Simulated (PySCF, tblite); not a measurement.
# SiSnH4: diradical character, part 3 of 4

tblite 0.8.0 and PySCF 2.14.0. Atoms count from 0. The steps go on from the part before.

## 12. Diradical character: CASSCF and SC-NEVPT2/def2-TZVP (2,2), geometry of multiplicity 1

The job: settings as JSON, then the geometry in Å.

```
{"job": {"kind": "cas", "basis": "def2-TZVP", "active": "magnetic"}, "charge": 0, "high_spin_multiplicity": 3}
Sn     1.754304    -1.096832    -0.275698
Si    -0.668740    -0.027088    -0.046117
H      2.400460     0.492572     0.205014
H     -0.898695     0.360406     1.387150
H     -1.785591    -0.944671    -0.441684
H     -0.795595     1.219593    -0.871914
```

With the program's defaults for keys left out, this is: CASSCF and SC-NEVPT2/def2-TZVP spin states, gas phase.

Output:

```text
start orbitals: natural orbitals of the high-spin HF determinant (converged)
active space: 2 electrons in 2 orbitals, 19 closed; orbitals optimised for multiplicities 3 1
macro   0  E = -504.5752282973  dE =  0.000e+00  |g| = 1.506e-01
macro   1  E = -504.5772412742  dE = -2.013e-03  |g| = 5.790e-02
macro   2  E = -504.5776025057  dE = -3.612e-04  |g| = 1.511e-02
macro   3  E = -504.5777277475  dE = -1.252e-04  |g| = 1.067e-02
macro   4  E = -504.5777976593  dE = -6.991e-05  |g| = 7.710e-03
macro   5  E = -504.5778107851  dE = -1.313e-05  |g| = 2.972e-03
macro   6  E = -504.5778128465  dE = -2.061e-06  |g| = 7.192e-04
macro   7  E = -504.5778130353  dE = -1.887e-07  |g| = 3.579e-04
macro   8  E = -504.5778130799  dE = -4.463e-08  |g| = 1.603e-04
CASSCF converged, mean energy = -504.5778130799
2S+1 = 3  root 0  E(CAS) = -504.55883881  E(NEVPT2) = -504.96821900  occupations 1.000 1.000
2S+1 = 1  root 0  E(CAS) = -504.59678735  E(NEVPT2) = -505.01766320  occupations 1.934 0.066
2S+1 = 1  root 1  E(CAS) = -504.48121206  E(NEVPT2) = -504.94227126  occupations 1.002 0.998
2S+1 = 1  root 2  E(CAS) = -504.37918222  E(NEVPT2) = -504.83440545  occupations 1.934 0.066
D(spin-spin) = -0.1031 cm-1, E/D = 0.287
```

Run time: 2.8 s. Hardware: 1 thread of Arm Neoverse V2, shared host; peak memory 0.45 GiB.

From this job:

```tsv
quantity	value
low less high spin (NEVPT2)	-31.0 kcal/mol
diradical index y0	0.07
```

## 13. Diradical character: CASSCF and SC-NEVPT2/def2-TZVP (4,4), geometry of multiplicity 1

The job: settings as JSON, then the geometry in Å.

```
{"job": {"kind": "cas", "basis": "def2-TZVP", "active": "natural", "max": 4, "thr": 0.006, "orbitals": "average"}, "charge": 0, "high_spin_multiplicity": 3}
Sn     1.754304    -1.096832    -0.275698
Si    -0.668740    -0.027088    -0.046117
H      2.400460     0.492572     0.205014
H     -0.898695     0.360406     1.387150
H     -1.785591    -0.944671    -0.441684
H     -0.795595     1.219593    -0.871914
```

Level: CASSCF and SC-NEVPT2/def2-TZVP spin states, gas phase.

Output:

```text
start orbitals: natural orbitals of the high-spin HF determinant (converged)
active space: 4 electrons in 4 orbitals, 18 closed; orbitals optimised for multiplicities 3 1
macro   0  E = -504.5835536485  dE =  0.000e+00  |g| = 1.429e-01
macro   1  E = -504.5864554882  dE = -2.902e-03  |g| = 4.446e-02
macro   2  E = -504.5882557345  dE = -1.800e-03  |g| = 5.365e-02
macro   3  E = -504.5893183373  dE = -1.063e-03  |g| = 5.196e-02
macro   4  E = -504.5899444295  dE = -6.261e-04  |g| = 2.085e-02
macro   5  E = -504.5903383761  dE = -3.939e-04  |g| = 1.456e-02
macro   6  E = -504.5904197840  dE = -8.141e-05  |g| = 1.088e-02
macro   7  E = -504.5904790999  dE = -5.932e-05  |g| = 3.840e-03
macro   8  E = -504.5904904824  dE = -1.138e-05  |g| = 2.754e-03
macro   9  E = -504.5904956631  dE = -5.181e-06  |g| = 1.717e-03
macro  10  E = -504.5904977380  dE = -2.075e-06  |g| = 8.681e-04
macro  11  E = -504.5904982192  dE = -4.811e-07  |g| = 5.790e-04
macro  12  E = -504.5904984310  dE = -2.118e-07  |g| = 3.756e-04
macro  13  E = -504.5904984860  dE = -5.502e-08  |g| = 2.240e-04
CASSCF converged, mean energy = -504.5904984860
2S+1 = 3  root 0  E(CAS) = -504.57157236  E(NEVPT2) = -504.96886015  occupations 1.970 1.002 1.000 0.027
2S+1 = 3  root 1  E(CAS) = -504.42923214  E(NEVPT2) = -504.86704106  occupations 1.855 1.045 1.000 0.100
2S+1 = 1  root 0  E(CAS) = -504.60942461  E(NEVPT2) = -505.01691552  occupations 1.979 1.937 0.058 0.026
2S+1 = 1  root 1  E(CAS) = -504.52027132  E(NEVPT2) = -504.94138668  occupations 1.964 1.006 0.994 0.036
2S+1 = 1  root 2  E(CAS) = -504.41063290  E(NEVPT2) = -504.83948776  occupations 1.968 1.901 0.124 0.007
D(spin-spin) = 0.1018 cm-1, E/D = 0.219
```

Run time: 1.7 s. Hardware: 1 thread of Arm Neoverse V2, shared host; peak memory 0.45 GiB.

In short:

```tsv
quantity	value
low less high spin (NEVPT2)	-30.2 kcal/mol
diradical index y0	0.06
```

## 14. Diradical character: HF/def2-TZVP, geometry of multiplicity 1

The job: settings as JSON, then the geometry in Å.

```
{"job": {"kind": "bs", "xc": "HF", "basis": "def2-TZVP", "rks": true, "grid": 1}, "charge": 0, "high_spin_multiplicity": 3}
Sn     1.754304    -1.096832    -0.275698
Si    -0.668740    -0.027088    -0.046117
H      2.400460     0.492572     0.205014
H     -0.898695     0.360406     1.387150
H     -1.785591    -0.944671    -0.441684
H     -0.795595     1.219593    -0.871914
```

Level: HF/def2-TZVP high-spin, broken-symmetry and restricted single points, gas phase.

Output:

```text
high-spin state, multiplicity 3
final grid: 47464 points
cycle   1  E = -503.2312741760  dE = -3.645e+01  |g| = 1.694e+00  |ddm| = 2.194e+01
cycle   2  E = -503.3749094472  dE = -1.436e-01  |g| = 1.349e+00  |ddm| = 6.441e+00
cycle   3  E = -504.5048768167  dE = -1.130e+00  |g| = 1.787e-01  |ddm| = 5.106e+00
cycle   4  E = -504.5539105463  dE = -4.903e-02  |g| = 7.065e-02  |ddm| = 3.761e-01
cycle   5  E = -504.5618101500  dE = -7.900e-03  |g| = 3.258e-02  |ddm| = 1.543e-01
cycle   6  E = -504.5641910517  dE = -2.381e-03  |g| = 1.309e-02  |ddm| = 9.083e-02
cycle   7  E = -504.5646631791  dE = -4.721e-04  |g| = 6.749e-03  |ddm| = 3.560e-02
cycle   8  E = -504.5648251583  dE = -1.620e-04  |g| = 3.579e-03  |ddm| = 2.395e-02
cycle   9  E = -504.5648874507  dE = -6.229e-05  |g| = 2.288e-03  |ddm| = 1.670e-02
cycle  10  E = -504.5649216353  dE = -3.418e-05  |g| = 1.521e-03  |ddm| = 1.440e-02
cycle  11  E = -504.5649438401  dE = -2.220e-05  |g| = 8.737e-04  |ddm| = 1.556e-02
cycle  12  E = -504.5649507922  dE = -6.952e-06  |g| = 4.593e-04  |ddm| = 9.745e-03
cycle  13  E = -504.5649524532  dE = -1.661e-06  |g| = 1.871e-04  |ddm| = 5.410e-03
cycle  14  E = -504.5649526372  dE = -1.840e-07  |g| = 7.133e-05  |ddm| = 1.564e-03
cycle  15  E = -504.5649526571  dE = -1.992e-08  |g| = 3.154e-05  |ddm| = 5.900e-04
cycle  16  E = -504.5649526597  dE = -2.518e-09  |g| = 1.354e-05  |ddm| = 1.008e-04
converged SCF energy = -504.5649526597

broken-symmetry state, M_S = 0, start: spins of the second site flipped
final grid: 24328 points
cycle   1  E = -504.5722703563  dE = -3.003e-02  |g| = 5.530e-02  |ddm| = 2.597e-01
cycle   2  E = -504.5823300451  dE = -1.006e-02  |g| = 3.157e-02  |ddm| = 1.434e-01
cycle   3  E = -504.5884298955  dE = -6.100e-03  |g| = 1.822e-02  |ddm| = 1.580e-01
cycle   4  E = -504.5900157078  dE = -1.586e-03  |g| = 1.245e-02  |ddm| = 7.355e-02
cycle   5  E = -504.5915362612  dE = -1.521e-03  |g| = 5.442e-03  |ddm| = 1.267e-01
cycle   6  E = -504.5918713284  dE = -3.351e-04  |g| = 2.806e-03  |ddm| = 6.705e-02
cycle   7  E = -504.5919532628  dE = -8.193e-05  |g| = 1.090e-03  |ddm| = 3.782e-02
cycle   8  E = -504.5919696389  dE = -1.638e-05  |g| = 3.855e-04  |ddm| = 2.122e-02
cycle   9  E = -504.5919709961  dE = -1.357e-06  |g| = 1.581e-04  |ddm| = 7.160e-03
cycle  10  E = -504.5919710826  dE = -8.653e-08  |g| = 6.998e-05  |ddm| = 1.491e-03
cycle  11  E = -504.5919711096  dE = -2.698e-08  |g| = 3.389e-05  |ddm| = 3.368e-04
cycle  12  E = -504.5919711159  dE = -6.357e-09  |g| = 1.962e-05  |ddm| = 3.297e-04
converged SCF energy = -504.5919711159

<S^2> high spin = 2.0177, broken symmetry = 0.2427
E(HS) - E(BS) = 5929.87 cm-1
J_noodleman = -5929.87 cm-1
J_unprojected = -2964.93 cm-1
J_yamaguchi = -3340.72 cm-1

restricted closed-shell singlet
final grid: 24328 points
cycle   1  E = -504.5904355408  dE = -5.829e-03  |g| = 5.632e-02  |ddm| = 2.330e-01
cycle   2  E = -504.5909634758  dE = -5.279e-04  |g| = 2.196e-02  |ddm| = 7.586e-02
cycle   3  E = -504.5910493146  dE = -8.584e-05  |g| = 3.480e-03  |ddm| = 1.819e-02
cycle   4  E = -504.5910607497  dE = -1.144e-05  |g| = 7.892e-04  |ddm| = 1.326e-02
cycle   5  E = -504.5910612831  dE = -5.334e-07  |g| = 2.661e-04  |ddm| = 1.848e-03
cycle   6  E = -504.5910613717  dE = -8.859e-08  |g| = 8.161e-05  |ddm| = 8.090e-04
cycle   7  E = -504.5910613824  dE = -1.068e-08  |g| = 3.593e-05  |ddm| = 3.068e-04
cycle   8  E = -504.5910613847  dE = -2.265e-09  |g| = 1.549e-05  |ddm| = 1.349e-04
converged SCF energy = -504.5910613847
```

It took 1.9 s on 1 thread of Arm Neoverse V2, shared host; peak memory 0.45 GiB.

J and the spin gap of this run are not to be taken as properties: the broken-symmetry state has ⟨S²⟩ 0.24 where antiparallel sites give about 1.0, so the electrons meant to stay apart are largely paired.

Key values:

```tsv
quantity	value
closed shell less high spin	-16.4 kcal/mol
```

## 15. Diradical character: B3LYP/def2-TZVP, geometry of multiplicity 1

The job: settings as JSON, then the geometry in Å.

```
{"job": {"kind": "bs", "xc": "B3LYP", "basis": "def2-TZVP", "rks": true, "grid": 1}, "charge": 0, "high_spin_multiplicity": 3}
Sn     1.754304    -1.096832    -0.275698
Si    -0.668740    -0.027088    -0.046117
H      2.400460     0.492572     0.205014
H     -0.898695     0.360406     1.387150
H     -1.785591    -0.944671    -0.441684
H     -0.795595     1.219593    -0.871914
```

With the program's defaults for keys left out, this is: B3LYP/def2-TZVP high-spin, broken-symmetry and restricted single points, gas phase.

Output:

```text
high-spin state, multiplicity 3
final grid: 24328 points
cycle   1  E = -506.2240409804  dE = -2.628e-02  |g| = 4.306e-02  |ddm| = 6.106e-01
cycle   2  E = -506.2250113776  dE = -9.704e-04  |g| = 2.566e-02  |ddm| = 1.291e-01
cycle   3  E = -506.2253982834  dE = -3.869e-04  |g| = 7.669e-03  |ddm| = 4.025e-02
cycle   4  E = -506.2254458389  dE = -4.756e-05  |g| = 2.549e-03  |ddm| = 1.461e-02
cycle   5  E = -506.2254569888  dE = -1.115e-05  |g| = 9.017e-04  |ddm| = 9.372e-03
cycle   6  E = -506.2254587903  dE = -1.802e-06  |g| = 4.874e-04  |ddm| = 4.008e-03
cycle   7  E = -506.2254592395  dE = -4.492e-07  |g| = 2.380e-04  |ddm| = 1.830e-03
cycle   8  E = -506.2254593641  dE = -1.246e-07  |g| = 1.084e-04  |ddm| = 1.138e-03
cycle   9  E = -506.2254593905  dE = -2.640e-08  |g| = 4.637e-05  |ddm| = 4.817e-04
cycle  10  E = -506.2254593951  dE = -4.605e-09  |g| = 1.957e-05  |ddm| = 1.957e-04
converged SCF energy = -506.2254593951

broken-symmetry state, M_S = 0, start: spins of the second site flipped
final grid: 24328 points
cycle   1  E = -506.2633878870  dE = -4.747e-02  |g| = 7.147e-02  |ddm| = 6.292e-01
cycle   2  E = -506.2695728363  dE = -6.185e-03  |g| = 4.709e-02  |ddm| = 2.274e-01
cycle   3  E = -506.2720761886  dE = -2.503e-03  |g| = 1.997e-02  |ddm| = 1.106e-01
cycle   4  E = -506.2731660078  dE = -1.090e-03  |g| = 1.074e-02  |ddm| = 7.199e-02
cycle   5  E = -506.2740145846  dE = -8.486e-04  |g| = 5.771e-03  |ddm| = 8.601e-02
cycle   6  E = -506.2745513618  dE = -5.368e-04  |g| = 3.208e-03  |ddm| = 1.173e-01
cycle   7  E = -506.2745923907  dE = -4.103e-05  |g| = 1.205e-03  |ddm| = 3.241e-02
cycle   8  E = -506.2745948832  dE = -2.493e-06  |g| = 2.105e-04  |ddm| = 7.582e-03
cycle   9  E = -506.2745949982  dE = -1.151e-07  |g| = 1.209e-04  |ddm| = 2.099e-03
cycle  10  E = -506.2745950095  dE = -1.129e-08  |g| = 4.567e-05  |ddm| = 2.455e-04
cycle  11  E = -506.2745950130  dE = -3.439e-09  |g| = 1.693e-05  |ddm| = 1.050e-04
converged SCF energy = -506.2745950130

<S^2> high spin = 2.0037, broken symmetry = 0.0000
E(HS) - E(BS) = 10784.02 cm-1
J_noodleman = -10784.02 cm-1
J_unprojected = -5392.01 cm-1
J_yamaguchi = -5382.04 cm-1

restricted closed-shell singlet
final grid: 24328 points
cycle   1  E = -506.2722388210  dE = -3.416e-03  |g| = 9.379e-02  |ddm| = 3.161e-01
cycle   2  E = -506.2724038282  dE = -1.650e-04  |g| = 8.826e-02  |ddm| = 2.186e-01
cycle   3  E = -506.2745512002  dE = -2.147e-03  |g| = 1.541e-02  |ddm| = 1.215e-01
cycle   4  E = -506.2745944923  dE = -4.329e-05  |g| = 1.421e-03  |ddm| = 1.730e-02
cycle   5  E = -506.2745949892  dE = -4.969e-07  |g| = 3.178e-04  |ddm| = 1.845e-03
cycle   6  E = -506.2745950126  dE = -2.341e-08  |g| = 8.486e-05  |ddm| = 5.185e-04
cycle   7  E = -506.2745950137  dE = -1.121e-09  |g| = 9.443e-06  |ddm| = 1.091e-04
converged SCF energy = -506.2745950137
```

Wall time 5.7 s (1 thread of Arm Neoverse V2, shared host); peak memory 0.45 GiB.

The broken-symmetry state collapsed to a closed shell, so its J has no meaning.

In short:

```tsv
quantity	value
closed shell less high spin	-30.8 kcal/mol
```

## 16. Diradical character: LC-wPBE/def2-TZVP, geometry of multiplicity 1

The job: settings as JSON, then the geometry in Å.

```
{"job": {"kind": "bs", "xc": "LC-wPBE", "basis": "def2-TZVP", "rks": true, "grid": 1}, "charge": 0, "high_spin_multiplicity": 3}
Sn     1.754304    -1.096832    -0.275698
Si    -0.668740    -0.027088    -0.046117
H      2.400460     0.492572     0.205014
H     -0.898695     0.360406     1.387150
H     -1.785591    -0.944671    -0.441684
H     -0.795595     1.219593    -0.871914
```

Level: LC-wPBE/def2-TZVP high-spin, broken-symmetry and restricted single points, gas phase.

Output:

```text
high-spin state, multiplicity 3
final grid: 24328 points
cycle   1  E = -506.0622944665  dE = -1.721e-02  |g| = 4.336e-02  |ddm| = 3.704e-01
cycle   2  E = -506.0632198356  dE = -9.254e-04  |g| = 2.050e-02  |ddm| = 1.170e-01
cycle   3  E = -506.0634338086  dE = -2.140e-04  |g| = 6.666e-03  |ddm| = 2.393e-02
cycle   4  E = -506.0635224798  dE = -8.867e-05  |g| = 2.807e-03  |ddm| = 2.482e-02
cycle   5  E = -506.0635498859  dE = -2.741e-05  |g| = 1.317e-03  |ddm| = 1.287e-02
cycle   6  E = -506.0635588337  dE = -8.948e-06  |g| = 6.716e-04  |ddm| = 8.420e-03
cycle   7  E = -506.0635610440  dE = -2.210e-06  |g| = 3.626e-04  |ddm| = 3.797e-03
cycle   8  E = -506.0635619904  dE = -9.464e-07  |g| = 2.249e-04  |ddm| = 2.708e-03
cycle   9  E = -506.0635623725  dE = -3.821e-07  |g| = 1.304e-04  |ddm| = 1.782e-03
cycle  10  E = -506.0635625056  dE = -1.330e-07  |g| = 8.533e-05  |ddm| = 9.711e-04
cycle  11  E = -506.0635625727  dE = -6.712e-08  |g| = 4.458e-05  |ddm| = 8.226e-04
cycle  12  E = -506.0635625885  dE = -1.582e-08  |g| = 1.801e-05  |ddm| = 4.902e-04
cycle  13  E = -506.0635625896  dE = -1.104e-09  |g| = 7.212e-06  |ddm| = 1.070e-04
converged SCF energy = -506.0635625896

broken-symmetry state, M_S = 0, start: spins of the second site flipped
final grid: 24328 points
cycle   1  E = -506.0778281266  dE = -2.901e-02  |g| = 5.479e-02  |ddm| = 2.651e-01
cycle   2  E = -506.0896307832  dE = -1.180e-02  |g| = 3.354e-02  |ddm| = 1.645e-01
cycle   3  E = -506.0976610347  dE = -8.030e-03  |g| = 2.324e-02  |ddm| = 1.763e-01
cycle   4  E = -506.1011123401  dE = -3.451e-03  |g| = 1.522e-02  |ddm| = 1.250e-01
cycle   5  E = -506.1042016941  dE = -3.089e-03  |g| = 7.726e-03  |ddm| = 1.932e-01
cycle   6  E = -506.1051608987  dE = -9.592e-04  |g| = 4.900e-03  |ddm| = 1.232e-01
cycle   7  E = -506.1054999818  dE = -3.391e-04  |g| = 3.186e-03  |ddm| = 7.457e-02
cycle   8  E = -506.1057101482  dE = -2.102e-04  |g| = 1.710e-03  |ddm| = 8.072e-02
cycle   9  E = -506.1057728952  dE = -6.275e-05  |g| = 1.174e-03  |ddm| = 5.047e-02
cycle  10  E = -506.1057880952  dE = -1.520e-05  |g| = 4.885e-04  |ddm| = 2.789e-02
cycle  11  E = -506.1057908443  dE = -2.749e-06  |g| = 2.118e-04  |ddm| = 1.555e-02
cycle  12  E = -506.1057912160  dE = -3.718e-07  |g| = 1.115e-04  |ddm| = 1.230e-03
cycle  13  E = -506.1057913063  dE = -9.026e-08  |g| = 4.666e-05  |ddm| = 1.448e-03
cycle  14  E = -506.1057913307  dE = -2.437e-08  |g| = 2.198e-05  |ddm| = 2.162e-04
cycle  15  E = -506.1057913353  dE = -4.589e-09  |g| = 7.178e-06  |ddm| = 3.744e-04
converged SCF energy = -506.1057913353

<S^2> high spin = 2.0121, broken symmetry = 0.0000
E(HS) - E(BS) = 9268.14 cm-1
J_noodleman = -9268.14 cm-1
J_unprojected = -4634.07 cm-1
J_yamaguchi = -4606.28 cm-1

restricted closed-shell singlet
final grid: 24328 points
cycle   1  E = -506.1051907918  dE = -4.495e-03  |g| = 6.194e-02  |ddm| = 2.120e-01
cycle   2  E = -506.1056550285  dE = -4.642e-04  |g| = 3.167e-02  |ddm| = 6.739e-02
cycle   3  E = -506.1057840732  dE = -1.290e-04  |g| = 2.696e-03  |ddm| = 2.123e-02
cycle   4  E = -506.1057904916  dE = -6.418e-06  |g| = 1.053e-03  |ddm| = 9.012e-03
cycle   5  E = -506.1057912648  dE = -7.732e-07  |g| = 3.157e-04  |ddm| = 3.098e-03
cycle   6  E = -506.1057913293  dE = -6.448e-08  |g| = 6.933e-05  |ddm| = 8.236e-04
cycle   7  E = -506.1057913353  dE = -6.016e-09  |g| = 1.283e-05  |ddm| = 2.980e-04
converged SCF energy = -506.1057913353
```

Wall time 13 s (1 thread of Arm Neoverse V2, shared host); peak memory 0.45 GiB.

The broken-symmetry state collapsed to a closed shell, so its J has no meaning.

Key values:

```tsv
quantity	value
closed shell less high spin	-26.5 kcal/mol
```

(Part 3 of 4 ends here.)
